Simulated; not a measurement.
# TiB: one candidate structure

Aim: relax TiB from this start, random cell with space group P-6m2 (No. 187), and see where it ends.

Method: DFT PBE, scalar-relativistic, plane waves, PAW.

## (1) The starting structure

It takes space group P-6m2 (No. 187, hexagonal). Conventional cell: a = 3.721 Å, b = 3.721 Å, c = 3.809 Å, α = 90.00°, β = 90.00°, γ = 120.00°. Ti (site symmetry 3m) is surrounded by 2 Ti at 1.90 Å and 3 B at 2.17 Å. Around B (site symmetry 3m) lie 1 B at 1.27 Å.

As a file:

```cif
data_structure
_symmetry_space_group_name_H-M 'P-6m2'
_symmetry_Int_Tables_number 187
_cell_length_a 3.7214
_cell_length_b 3.7214
_cell_length_c 3.8091
_cell_angle_alpha 90.000
_cell_angle_beta 90.000
_cell_angle_gamma 120.000
_cell_volume 45.68
loop_
_atom_site_label
_atom_site_type_symbol
_atom_site_symmetry_multiplicity
_atom_site_Wyckoff_symbol
_atom_site_fract_x
_atom_site_fract_y
_atom_site_fract_z
_atom_site_occupancy
Ti1 Ti 2 g 0.00000 0.00000 0.25000 1
B1 B 2 i 0.66667 0.33333 0.33333 1
```

## (2) A loose first relaxation

File input.yaml:

```yaml
crystal:
  lattice:
    - [3.7213979828, 0.0, 0.0]
    - [-1.8606989914, 3.2228251907, 0.0]
    - [0.0, 0.0, 3.8091328739]
  atoms:
    - { symbol: Ti, position: [0.0, 0.0, 0.25] }
    - { symbol: Ti, position: [0.0, 0.0, 0.75] }
    - { symbol: B, position: [0.6666666667, 0.3333333333, 0.3333333333] }
    - { symbol: B, position: [0.6666666667, 0.3333333333, 0.6666666667] }
basis:
  ecutwfc: 420
kpoints:
  mp_grid: { grid: [6, 6, 4] }
hamiltonian:
  xc: pbe
scf:
  occupations: { method: gaussian, width: 0.1 }
  lower_state_search: "off"
output:
  forces: true
  stress: true
  eigenvalues: true
relax:
  adjacent_minimum: "off"
  f_tol: 0.04
  max_steps: 70
  cell: { stress_tol: 0.4 }
```

Run with:

```console
> dft run input.yaml --threads 1 --pin off --max-ram 2560MiB --backend cpu --events-out ev --progress --plain --runs-dir out
```

The session goes on with these runs: the relaxation.

What does the calculation give?

**Answer**, as computed:

Formation energies count from the elements, computed with the same settings in runs not shown here.

| quantity | value |
| --- | --- |
| cell | a = 3.234 Å, b = 3.234 Å, c = 6.695 Å, α = 90.00°, β = 90.00°, γ = 120.00° |
| space group | P-6m2 (No. 187) |
| volume | 15.16 Å³/atom |
| gap on the mesh | none (metal) |
| formation energy from the elements | +0.634 eV/atom |

The space group stayed P-6m2, and from the first guess the volume went from 11.42 to 15.16 Å³/atom. The formation energy of +0.63 eV/atom is positive, so the elements lie lower than this structure; another structure of the compound can lie lower.

Timing: of two timed runs behind this (PBE cell relaxation; inputs of 4 atoms), the shorter needed 83 s of wall time and the longer 1.7 min, on one thread of Arm Neoverse V1. The hosts were shared, so the times are rough. The program was a development build.
